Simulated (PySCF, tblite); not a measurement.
# C2H7NPb: diradical character, part 2 of 4

tblite 0.8.0 and PySCF 2.14.0. Atoms count from 0. The steps go on from the part before.

## Step 8: Diradical character: PBE/def2-SVP, geometry of multiplicity 3

The job: settings as JSON, then the geometry in Å.

```
{"job": {"kind": "bs", "xc": "PBE", "basis": "def2-SVP", "rks": true, "grid": 1}, "charge": 0, "high_spin_multiplicity": 3}
Pb     1.556101     1.424887    -1.673504
N      0.087752     0.095904    -0.287386
C     -1.101343     0.633693     0.290598
C      0.329471    -1.280730    -0.000406
H      2.280888     1.803481     0.010256
H     -1.073400     0.544026     1.393831
H     -1.994911     0.074098    -0.050353
H     -1.220015     1.692303     0.023579
H      1.299027    -1.599029    -0.406103
H      0.312106    -1.468554     1.090307
H     -0.464827    -1.914737    -0.442946
```

Level: PBE/def2-SVP high-spin, broken-symmetry and restricted single points, gas phase.

The log of the run:

```text
high-spin state, multiplicity 3
final grid: 41448 points
cycle   1  E = -327.6891241959  dE = -2.748e-02  |g| = 1.753e-01  |ddm| = 8.336e-01
cycle   2  E = -327.5706821362  dE =  1.184e-01  |g| = 4.674e-01  |ddm| = 7.973e-01
cycle   3  E = -327.7082619431  dE = -1.376e-01  |g| = 5.267e-02  |ddm| = 5.562e-01
cycle   4  E = -327.7099443485  dE = -1.682e-03  |g| = 1.708e-02  |ddm| = 9.223e-02
cycle   5  E = -327.7101323321  dE = -1.880e-04  |g| = 3.407e-03  |ddm| = 2.458e-02
cycle   6  E = -327.7101391038  dE = -6.772e-06  |g| = 1.244e-03  |ddm| = 6.358e-03
cycle   7  E = -327.7101400833  dE = -9.795e-07  |g| = 5.335e-04  |ddm| = 3.017e-03
cycle   8  E = -327.7101403727  dE = -2.894e-07  |g| = 2.761e-04  |ddm| = 1.683e-03
cycle   9  E = -327.7101404381  dE = -6.543e-08  |g| = 3.188e-05  |ddm| = 4.889e-04
cycle  10  E = -327.7101404388  dE = -6.201e-10  |g| = 1.782e-05  |ddm| = 9.961e-05
converged SCF energy = -327.7101404388

broken-symmetry state, M_S = 0, start: spins of the second site flipped
final grid: 41448 points
cycle   1  E = -327.6463285461  dE =  6.125e-02  |g| = 3.370e-01  |ddm| = 1.140e+00
cycle   2  E = -325.5077806584  dE =  2.139e+00  |g| = 1.597e+00  |ddm| = 2.117e+00
cycle   3  E = -327.7109373612  dE = -2.203e+00  |g| = 1.537e-01  |ddm| = 1.795e+00
cycle   4  E = -327.6773325418  dE =  3.360e-02  |g| = 2.372e-01  |ddm| = 5.015e-01
cycle   5  E = -327.7238968447  dE = -4.656e-02  |g| = 4.913e-02  |ddm| = 5.622e-01
cycle   6  E = -327.6844804489  dE =  3.942e-02  |g| = 2.161e-01  |ddm| = 5.305e-01
cycle   7  E = -327.7084602203  dE = -2.398e-02  |g| = 1.408e-01  |ddm| = 9.488e-01
cycle   8  E = -327.6783637154  dE =  3.010e-02  |g| = 2.322e-01  |ddm| = 9.769e-01
cycle   9  E = -327.6893644529  dE = -1.100e-02  |g| = 2.051e-01  |ddm| = 1.101e-01
cycle  10  E = -327.7040079673  dE = -1.464e-02  |g| = 1.609e-01  |ddm| = 1.516e-01
cycle  11  E = -327.7095284365  dE = -5.520e-03  |g| = 1.396e-01  |ddm| = 6.411e-02
cycle  12  E = -327.7239360879  dE = -1.441e-02  |g| = 4.677e-02  |ddm| = 2.509e-01
cycle  13  E = -327.7248328130  dE = -8.967e-04  |g| = 3.242e-02  |ddm| = 3.606e-02
cycle  14  E = -327.7253946838  dE = -5.619e-04  |g| = 1.872e-02  |ddm| = 3.530e-02
cycle  15  E = -327.7256543668  dE = -2.597e-04  |g| = 5.460e-03  |ddm| = 3.526e-02
cycle  16  E = -327.7256765360  dE = -2.217e-05  |g| = 1.372e-03  |ddm| = 1.750e-02
cycle  17  E = -327.7256770340  dE = -4.980e-07  |g| = 1.091e-03  |ddm| = 5.503e-04
cycle  18  E = -327.7256779279  dE = -8.939e-07  |g| = 2.886e-04  |ddm| = 2.136e-03
cycle  19  E = -327.7256779924  dE = -6.454e-08  |g| = 5.782e-05  |ddm| = 9.183e-04
cycle  20  E = -327.7256779951  dE = -2.680e-09  |g| = 4.181e-06  |ddm| = 1.427e-04
converged SCF energy = -327.7256779951

<S^2> high spin = 2.0038, broken symmetry = 0.3815
E(HS) - E(BS) = 3410.10 cm-1
J_noodleman = -3410.10 cm-1
J_unprojected = -1705.05 cm-1
J_yamaguchi = -2102.01 cm-1

restricted closed-shell singlet
final grid: 41448 points
cycle   1  E = -325.3654725601  dE =  2.271e+00  |g| = 2.318e+00  |ddm| = 3.030e+00
cycle   2  E = -310.9855605690  dE =  1.438e+01  |g| = 6.918e+00  |ddm| = 7.679e+00
cycle   3  E = -325.8908108286  dE = -1.491e+01  |g| = 2.657e+00  |ddm| = 6.283e+00
cycle   4  E = -327.3192194586  dE = -1.428e+00  |g| = 1.106e+00  |ddm| = 1.894e+00
cycle   5  E = -327.5383625125  dE = -2.191e-01  |g| = 8.595e-01  |ddm| = 1.189e+00
cycle   6  E = -327.6901281452  dE = -1.518e-01  |g| = 3.079e-01  |ddm| = 5.809e-01
cycle   7  E = -327.1499852582  dE =  5.401e-01  |g| = 1.011e+00  |ddm| = 2.275e+00
cycle   8  E = -327.7095861933  dE = -5.596e-01  |g| = 1.805e-01  |ddm| = 2.262e+00
cycle   9  E = -327.0986122823  dE =  6.110e-01  |g| = 1.072e+00  |ddm| = 2.278e+00
cycle  10  E = -327.1004414443  dE = -1.829e-03  |g| = 1.072e+00  |ddm| = 1.224e-02
cycle  11  E = -327.1129435040  dE = -1.250e-02  |g| = 1.060e+00  |ddm| = 3.865e-02
cycle  12  E = -327.1317721023  dE = -1.883e-02  |g| = 1.035e+00  |ddm| = 4.058e-02
cycle  13  E = -327.3157426217  dE = -1.840e-01  |g| = 9.328e-01  |ddm| = 7.347e-01
cycle  14  E = -327.1442492075  dE =  1.715e-01  |g| = 1.029e+00  |ddm| = 6.936e-01
cycle  15  E = -327.1258685837  dE =  1.838e-02  |g| = 1.049e+00  |ddm| = 5.330e-02
cycle  16  E = -327.1223348059  dE =  3.534e-03  |g| = 1.051e+00  |ddm| = 4.529e-02
cycle  17  E = -327.2388340952  dE = -1.165e-01  |g| = 1.234e+00  |ddm| = 2.762e+00
cycle  18  E = -327.5550951442  dE = -3.163e-01  |g| = 7.051e-01  |ddm| = 8.934e-01
cycle  19  E = -327.6980246577  dE = -1.429e-01  |g| = 2.461e-01  |ddm| = 7.486e-01
cycle  20  E = -327.6692709613  dE =  2.875e-02  |g| = 3.647e-01  |ddm| = 1.409e+00
cycle  21  E = -327.5570615813  dE =  1.122e-01  |g| = 6.375e-01  |ddm| = 5.134e-01
cycle  22  E = -327.1700021743  dE =  3.871e-01  |g| = 9.895e-01  |ddm| = 1.269e+00
cycle  23  E = -327.5211045283  dE = -3.511e-01  |g| = 7.000e-01  |ddm| = 1.184e+00
cycle  24  E = -327.3800383792  dE =  1.411e-01  |g| = 8.681e-01  |ddm| = 4.141e-01
cycle  25  E = -327.7067865379  dE = -3.267e-01  |g| = 1.995e-01  |ddm| = 2.008e+00
cycle  26  E = -327.7125353043  dE = -5.749e-03  |g| = 1.500e-01  |ddm| = 1.305e-01
cycle  27  E = -327.7172709632  dE = -4.736e-03  |g| = 1.101e-01  |ddm| = 1.994e-01
cycle  28  E = -327.2072363044  dE =  5.100e-01  |g| = 9.804e-01  |ddm| = 2.131e+00
cycle  29  E = -327.2184186543  dE = -1.118e-02  |g| = 9.754e-01  |ddm| = 4.963e-02
cycle  30  E = -327.2126988897  dE =  5.720e-03  |g| = 9.781e-01  |ddm| = 2.417e-02
cycle  31  E = -327.1972654315  dE =  1.543e-02  |g| = 9.836e-01  |ddm| = 7.778e-02
cycle  32  E = -327.1430150988  dE =  5.425e-02  |g| = 1.022e+00  |ddm| = 2.661e-01
cycle  33  E = -327.1370984401  dE =  5.917e-03  |g| = 1.027e+00  |ddm| = 2.347e-02
cycle  34  E = -327.1585216069  dE = -2.142e-02  |g| = 1.009e+00  |ddm| = 9.204e-02
cycle  35  E = -327.1432376772  dE =  1.528e-02  |g| = 1.026e+00  |ddm| = 4.904e-02
SCF not converged, last energy = -327.1432376772
restart with level shift 0.3
final grid: 41448 points
cycle   1  E = -327.6139061078  dE =  2.260e-02  |g| = 6.889e-01  |ddm| = 1.216e+00
cycle   2  E = -327.5615528299  dE =  5.235e-02  |g| = 8.693e-01  |ddm| = 1.190e+00
cycle   3  E = -327.6970353626  dE = -1.355e-01  |g| = 2.921e-01  |ddm| = 4.176e-01
cycle   4  E = -327.7165257124  dE = -1.949e-02  |g| = 9.326e-02  |ddm| = 1.965e-01
cycle   5  E = -327.7190499553  dE = -2.524e-03  |g| = 2.483e-02  |ddm| = 9.501e-02
cycle   6  E = -327.7193653477  dE = -3.154e-04  |g| = 1.018e-02  |ddm| = 4.092e-02
cycle   7  E = -327.7194848872  dE = -1.195e-04  |g| = 6.644e-03  |ddm| = 2.494e-02
cycle   8  E = -327.7195790832  dE = -9.420e-05  |g| = 5.531e-03  |ddm| = 2.132e-02
cycle   9  E = -327.7196777012  dE = -9.862e-05  |g| = 5.560e-03  |ddm| = 2.193e-02
cycle  10  E = -327.7197861590  dE = -1.085e-04  |g| = 7.213e-03  |ddm| = 2.373e-02
...
cycle  60  E = -327.7233056556  dE =  9.779e-08  |g| = 1.471e-03  |ddm| = 3.200e-04
cycle  61  E = -327.7233055576  dE =  9.800e-08  |g| = 1.593e-03  |ddm| = 2.331e-04
cycle  62  E = -327.7233057711  dE = -2.135e-07  |g| = 1.374e-03  |ddm| = 3.382e-04
cycle  63  E = -327.7233057345  dE =  3.657e-08  |g| = 1.462e-03  |ddm| = 2.101e-04
cycle  64  E = -327.7233059181  dE = -1.836e-07  |g| = 1.299e-03  |ddm| = 3.194e-04
cycle  65  E = -327.7233062426  dE = -3.245e-07  |g| = 8.984e-04  |ddm| = 5.573e-04
cycle  66  E = -327.7233064999  dE = -2.573e-07  |g| = 4.918e-04  |ddm| = 6.640e-04
cycle  67  E = -327.7233065543  dE = -5.434e-08  |g| = 5.056e-04  |ddm| = 3.847e-04
cycle  68  E = -327.7233065987  dE = -4.446e-08  |g| = 4.766e-04  |ddm| = 3.273e-04
cycle  69  E = -327.7233066641  dE = -6.537e-08  |g| = 3.577e-04  |ddm| = 3.468e-04
cycle  70  E = -327.7233066712  dE = -7.061e-09  |g| = 4.239e-04  |ddm| = 2.677e-04
SCF not converged, last energy = -327.7233066712
```

Run time: 62 s. Hardware: 1 thread of Arm Neoverse V1, shared host; peak memory 0.44 GiB.

The closed-shell SCF did not converge, so its energy is left aside; the high-spin and broken-symmetry states did.

J and the spin gap of this run are not to be taken as properties: the broken-symmetry state has ⟨S²⟩ 0.38 where antiparallel sites give about 1.0, so the electrons meant to stay apart are largely paired.

## Step 9: Diradical character: PBE0/def2-SVP, geometry of multiplicity 3

The job, as its differences from that of step 8:

```diff
@@ -1,2 +1,2 @@
-{"job": {"kind": "bs", "xc": "PBE", "basis": "def2-SVP", "rks": true, "grid": 1}, "charge": 0, "high_spin_multiplicity": 3}
+{"job": {"kind": "bs", "xc": "PBE0", "basis": "def2-SVP", "rks": true, "grid": 1}, "charge": 0, "high_spin_multiplicity": 3}
 Pb     1.556101     1.424887    -1.673504
```

Level: PBE0/def2-SVP high-spin, broken-symmetry and restricted single points, gas phase.

The log of the run:

```text
high-spin state, multiplicity 3
final grid: 41448 points
cycle   1  E = -327.6956506158  dE = -2.325e-02  |g| = 6.348e-02  |ddm| = 4.825e-01
cycle   2  E = -327.6958848571  dE = -2.342e-04  |g| = 6.685e-02  |ddm| = 1.545e-01
cycle   3  E = -327.6985098158  dE = -2.625e-03  |g| = 1.758e-02  |ddm| = 8.601e-02
cycle   4  E = -327.6986934125  dE = -1.836e-04  |g| = 5.641e-03  |ddm| = 2.035e-02
cycle   5  E = -327.6987728456  dE = -7.943e-05  |g| = 2.671e-03  |ddm| = 2.348e-02
cycle   6  E = -327.6987857138  dE = -1.287e-05  |g| = 1.166e-03  |ddm| = 9.957e-03
cycle   7  E = -327.6987883672  dE = -2.653e-06  |g| = 2.963e-04  |ddm| = 4.713e-03
cycle   8  E = -327.6987887520  dE = -3.848e-07  |g| = 1.068e-04  |ddm| = 2.093e-03
cycle   9  E = -327.6987887756  dE = -2.358e-08  |g| = 4.104e-05  |ddm| = 4.636e-04
cycle  10  E = -327.6987887781  dE = -2.435e-09  |g| = 1.611e-05  |ddm| = 1.335e-04
converged SCF energy = -327.6987887781

broken-symmetry state, M_S = 0, start: spins of the second site flipped
final grid: 41448 points
cycle   1  E = -327.6986618747  dE = -3.363e-03  |g| = 1.266e-02  |ddm| = 1.316e-01
cycle   2  E = -327.6994008574  dE = -7.390e-04  |g| = 9.572e-03  |ddm| = 1.070e-01
cycle   3  E = -327.7001196611  dE = -7.188e-04  |g| = 6.791e-03  |ddm| = 9.096e-02
cycle   4  E = -327.7011330174  dE = -1.013e-03  |g| = 2.343e-02  |ddm| = 1.383e-01
cycle   5  E = -327.7002452413  dE =  8.878e-04  |g| = 2.107e-02  |ddm| = 9.873e-02
cycle   6  E = -327.7003008298  dE = -5.559e-05  |g| = 2.126e-02  |ddm| = 6.640e-03
cycle   7  E = -327.6984682013  dE =  1.833e-03  |g| = 2.509e-02  |ddm| = 2.708e-01
cycle   8  E = -327.6986020273  dE = -1.338e-04  |g| = 1.535e-02  |ddm| = 7.516e-02
cycle   9  E = -327.6988097405  dE = -2.077e-04  |g| = 4.251e-03  |ddm| = 8.854e-02
cycle  10  E = -327.6987923080  dE =  1.743e-05  |g| = 5.126e-03  |ddm| = 7.313e-03
cycle  11  E = -327.6987527651  dE =  3.954e-05  |g| = 2.825e-03  |ddm| = 3.840e-02
cycle  12  E = -327.6987472259  dE =  5.539e-06  |g| = 1.393e-03  |ddm| = 2.182e-02
cycle  13  E = -327.6987475020  dE = -2.761e-07  |g| = 9.776e-04  |ddm| = 5.225e-03
cycle  14  E = -327.6987481187  dE = -6.167e-07  |g| = 3.970e-04  |ddm| = 2.691e-03
cycle  15  E = -327.6987481345  dE = -1.576e-08  |g| = 1.073e-04  |ddm| = 1.414e-03
cycle  16  E = -327.6987481178  dE =  1.665e-08  |g| = 2.428e-05  |ddm| = 1.224e-03
cycle  17  E = -327.6987481184  dE = -5.099e-10  |g| = 4.154e-06  |ddm| = 1.199e-04
converged SCF energy = -327.6987481184

<S^2> high spin = 2.0072, broken symmetry = 1.0126
E(HS) - E(BS) = -8.92 cm-1
J_noodleman = 8.92 cm-1
J_unprojected = 4.46 cm-1
J_yamaguchi = 8.97 cm-1

restricted closed-shell singlet
final grid: 41448 points
cycle   1  E = -325.8018324876  dE =  1.801e+00  |g| = 2.159e+00  |ddm| = 2.828e+00
cycle   2  E = -314.9244232990  dE =  1.088e+01  |g| = 5.622e+00  |ddm| = 7.545e+00
cycle   3  E = -326.8874454192  dE = -1.196e+01  |g| = 1.805e+00  |ddm| = 6.622e+00
cycle   4  E = -327.5354292471  dE = -6.480e-01  |g| = 7.203e-01  |ddm| = 1.348e+00
cycle   5  E = -327.6358909233  dE = -1.005e-01  |g| = 5.191e-01  |ddm| = 6.620e-01
cycle   6  E = -327.6981979220  dE = -6.231e-02  |g| = 1.534e-01  |ddm| = 4.126e-01
cycle   7  E = -327.7056960684  dE = -7.498e-03  |g| = 4.245e-02  |ddm| = 2.187e-01
cycle   8  E = -327.7063223399  dE = -6.263e-04  |g| = 6.163e-03  |ddm| = 7.430e-02
cycle   9  E = -327.7063620574  dE = -3.972e-05  |g| = 2.212e-03  |ddm| = 2.756e-02
cycle  10  E = -327.7063874608  dE = -2.540e-05  |g| = 2.284e-03  |ddm| = 2.479e-02
cycle  11  E = -327.7064145685  dE = -2.711e-05  |g| = 2.140e-03  |ddm| = 2.859e-02
cycle  12  E = -327.7064692501  dE = -5.468e-05  |g| = 2.921e-03  |ddm| = 8.250e-02
cycle  13  E = -327.7064811898  dE = -1.194e-05  |g| = 1.027e-03  |ddm| = 3.258e-02
cycle  14  E = -327.7064829260  dE = -1.736e-06  |g| = 4.231e-04  |ddm| = 1.723e-02
cycle  15  E = -327.7064829806  dE = -5.455e-08  |g| = 8.936e-05  |ddm| = 7.723e-04
cycle  16  E = -327.7064829836  dE = -2.990e-09  |g| = 3.387e-05  |ddm| = 8.965e-04
converged SCF energy = -327.7064829836
```

Wall time 12 s (1 thread of Arm Neoverse V1, shared host); peak memory 0.44 GiB.

J and the spin gap of this run are not to be taken as properties: a closed-shell solution lies below the broken-symmetry one.

From this job:

| quantity | value |
| --- | --- |
| closed shell less high spin | -4.8 kcal/mol |

## Step 10: Diradical character: PBE/def2-SVP in toluene, other SCF options, geometry of multiplicity 3

The job, as its differences from that of step 9:

```diff
@@ -1,2 +1,2 @@
-{"job": {"kind": "bs", "xc": "PBE0", "basis": "def2-SVP", "rks": true, "grid": 1}, "charge": 0, "high_spin_multiplicity": 3}
+{"job": {"kind": "bs", "xc": "PBE", "basis": "def2-SVP", "rks": true, "grid": 1, "scf": {"level_shift": 0.1, "damp": 0.3, "max_cycle": 62}, "solvent": "toluene"}, "charge": 0, "high_spin_multiplicity": 3}
 Pb     1.556101     1.424887    -1.673504
```

Method: PBE/def2-SVP high-spin, broken-symmetry and restricted single points, IEF-PCM toluene.

The log of the run:

```text
high-spin state, multiplicity 3
damping 0.30 in the first 6 cycles
final grid: 41448 points
cycle   1  E = -325.6222023701  dE = -2.152e+01  |g| = 1.595e+00  |ddm| = 9.710e+00
cycle   2  E = -326.3776550956  dE = -7.555e-01  |g| = 1.277e+00  |ddm| = 5.836e+00
cycle   3  E = -325.4350146776  dE =  9.426e-01  |g| = 1.730e+00  |ddm| = 5.056e+00
cycle   4  E = -324.5576471626  dE =  8.774e-01  |g| = 2.308e+00  |ddm| = 4.429e+00
cycle   5  E = -321.7437439494  dE =  2.814e+00  |g| = 2.393e+00  |ddm| = 5.173e+00
cycle   6  E = -268.3638143481  dE =  5.338e+01  |g| = 1.039e+01  |ddm| = 1.129e+01
cycle   7  E = -267.9247643058  dE =  4.391e-01  |g| = 4.366e+00  |ddm| = 2.384e+01
cycle   8  E = -228.9275939425  dE =  3.900e+01  |g| = 7.615e+00  |ddm| = 2.481e+01
cycle   9  E = -253.4381098576  dE = -2.451e+01  |g| = 6.423e+00  |ddm| = 6.803e+00
cycle  10  E = -257.2199762239  dE = -3.782e+00  |g| = 6.637e+00  |ddm| = 2.486e+00
[... 12 cycles left out ...]
cycle  23  E = -327.7125509156  dE = -3.248e-03  |g| = 3.464e-02  |ddm| = 1.207e-01
cycle  24  E = -327.7131224662  dE = -5.716e-04  |g| = 1.389e-02  |ddm| = 3.566e-02
cycle  25  E = -327.7132560560  dE = -1.336e-04  |g| = 6.316e-03  |ddm| = 2.225e-02
cycle  26  E = -327.7132967269  dE = -4.067e-05  |g| = 1.510e-03  |ddm| = 1.169e-02
cycle  27  E = -327.7132998284  dE = -3.102e-06  |g| = 1.636e-03  |ddm| = 4.996e-03
cycle  28  E = -327.7133019926  dE = -2.164e-06  |g| = 6.906e-04  |ddm| = 2.847e-03
cycle  29  E = -327.7133024988  dE = -5.063e-07  |g| = 1.198e-04  |ddm| = 1.521e-03
cycle  30  E = -327.7133025687  dE = -6.990e-08  |g| = 7.367e-05  |ddm| = 6.079e-04
cycle  31  E = -327.7133025950  dE = -2.630e-08  |g| = 3.592e-05  |ddm| = 3.298e-04
cycle  32  E = -327.7133026041  dE = -9.077e-09  |g| = 2.290e-05  |ddm| = 2.132e-04
level shift removed, Fock matrix diagonalised once more
converged SCF energy = -327.7133026041

broken-symmetry state, M_S = 0, start: spins of the second site flipped
damping 0.30 in the first 6 cycles
final grid: 41448 points
cycle   1  E = -327.7128616718  dE = -1.897e-03  |g| = 9.823e-03  |ddm| = 8.639e-02
cycle   2  E = -327.7130357020  dE = -1.740e-04  |g| = 5.809e-03  |ddm| = 2.187e-02
cycle   3  E = -327.7131449135  dE = -1.092e-04  |g| = 4.233e-03  |ddm| = 1.854e-02
cycle   4  E = -327.7132580297  dE = -1.131e-04  |g| = 3.859e-03  |ddm| = 2.016e-02
cycle   5  E = -327.7134114809  dE = -1.535e-04  |g| = 4.135e-03  |ddm| = 2.377e-02
cycle   6  E = -327.7140249768  dE = -6.135e-04  |g| = 7.687e-03  |ddm| = 7.006e-02
cycle   7  E = -327.7153408574  dE = -1.316e-03  |g| = 9.294e-03  |ddm| = 9.947e-02
cycle   8  E = -327.7175225868  dE = -2.182e-03  |g| = 2.471e-02  |ddm| = 1.397e-01
cycle   9  E = -327.7168800007  dE =  6.426e-04  |g| = 9.438e-02  |ddm| = 2.116e-01
cycle  10  E = -327.7099927880  dE =  6.887e-03  |g| = 1.656e-01  |ddm| = 2.298e-01
[... 42 cycles left out ...]
cycle  53  E = -327.7279547810  dE = -1.709e-06  |g| = 3.195e-03  |ddm| = 1.382e-03
cycle  54  E = -327.7279563865  dE = -1.605e-06  |g| = 2.950e-03  |ddm| = 1.370e-03
cycle  55  E = -327.7279569169  dE = -5.304e-07  |g| = 2.931e-03  |ddm| = 1.134e-03
cycle  56  E = -327.7279571800  dE = -2.632e-07  |g| = 2.971e-03  |ddm| = 9.069e-04
cycle  57  E = -327.7279590406  dE = -1.861e-06  |g| = 2.495e-03  |ddm| = 1.012e-03
cycle  58  E = -327.7279590248  dE =  1.578e-08  |g| = 2.593e-03  |ddm| = 7.661e-04
cycle  59  E = -327.7279581239  dE =  9.009e-07  |g| = 2.924e-03  |ddm| = 6.874e-04
cycle  60  E = -327.7279561029  dE =  2.021e-06  |g| = 3.463e-03  |ddm| = 8.247e-04
cycle  61  E = -327.7279564470  dE = -3.441e-07  |g| = 3.363e-03  |ddm| = 1.496e-04
cycle  62  E = -327.7279565612  dE = -1.141e-07  |g| = 3.336e-03  |ddm| = 1.055e-04
SCF not converged, last energy = -327.7279565612

<S^2> high spin = 2.0037, broken symmetry = 0.3110
E(HS) - E(BS) = 3216.17 cm-1
J_noodleman = -3216.17 cm-1
J_unprojected = -1608.09 cm-1
J_yamaguchi = -1900.01 cm-1

restricted closed-shell singlet
damping 0.30 in the first 6 cycles
final grid: 41448 points
cycle   1  E = -326.2380719305  dE =  1.406e+00  |g| = 1.959e+00  |ddm| = 2.639e+00
cycle   2  E = -326.0547385753  dE =  1.833e-01  |g| = 2.645e+00  |ddm| = 3.628e+00
cycle   3  E = -324.8519138243  dE =  1.203e+00  |g| = 2.638e+00  |ddm| = 4.110e+00
cycle   4  E = -325.0469860611  dE = -1.951e-01  |g| = 3.302e+00  |ddm| = 4.497e+00
cycle   5  E = -324.0595592950  dE =  9.874e-01  |g| = 2.856e+00  |ddm| = 4.856e+00
cycle   6  E = -310.4381034685  dE =  1.362e+01  |g| = 6.959e+00  |ddm| = 8.155e+00
cycle   7  E = -282.2635009162  dE =  2.817e+01  |g| = 5.203e+00  |ddm| = 2.277e+01
cycle   8  E = -253.3889830109  dE =  2.887e+01  |g| = 9.435e+00  |ddm| = 2.574e+01
cycle   9  E = -258.0474827017  dE = -4.658e+00  |g| = 8.901e+00  |ddm| = 3.949e+00
cycle  10  E = -259.2400019354  dE = -1.193e+00  |g| = 9.323e+00  |ddm| = 9.858e-01
[... 42 cycles left out ...]
cycle  53  E = -327.7264217266  dE =  3.786e-05  |g| = 1.569e-02  |ddm| = 6.449e-03
cycle  54  E = -327.7264039805  dE =  1.775e-05  |g| = 1.711e-02  |ddm| = 3.123e-03
cycle  55  E = -327.7264055350  dE = -1.554e-06  |g| = 1.665e-02  |ddm| = 1.739e-03
cycle  56  E = -327.7264236984  dE = -1.816e-05  |g| = 1.480e-02  |ddm| = 2.639e-03
cycle  57  E = -327.7264291040  dE = -5.406e-06  |g| = 1.429e-02  |ddm| = 1.132e-03
cycle  58  E = -327.7264988552  dE = -6.975e-05  |g| = 3.446e-03  |ddm| = 1.679e-02
cycle  59  E = -327.7265061818  dE = -7.327e-06  |g| = 3.379e-03  |ddm| = 7.787e-03
cycle  60  E = -327.7265136835  dE = -7.502e-06  |g| = 1.812e-03  |ddm| = 7.070e-03
cycle  61  E = -327.7265167754  dE = -3.092e-06  |g| = 1.645e-03  |ddm| = 5.383e-03
cycle  62  E = -327.7265170777  dE = -3.024e-07  |g| = 2.520e-03  |ddm| = 3.658e-03
SCF not converged, last energy = -327.7265170777
```

Run time: 30 s. Hardware: 1 thread of Arm Neoverse V1, shared host; peak memory 0.56 GiB.

Diagnosis: the SCF of the broken-symmetry state did not converge, so J is no result here.

(Continued in part 3 of 4.)
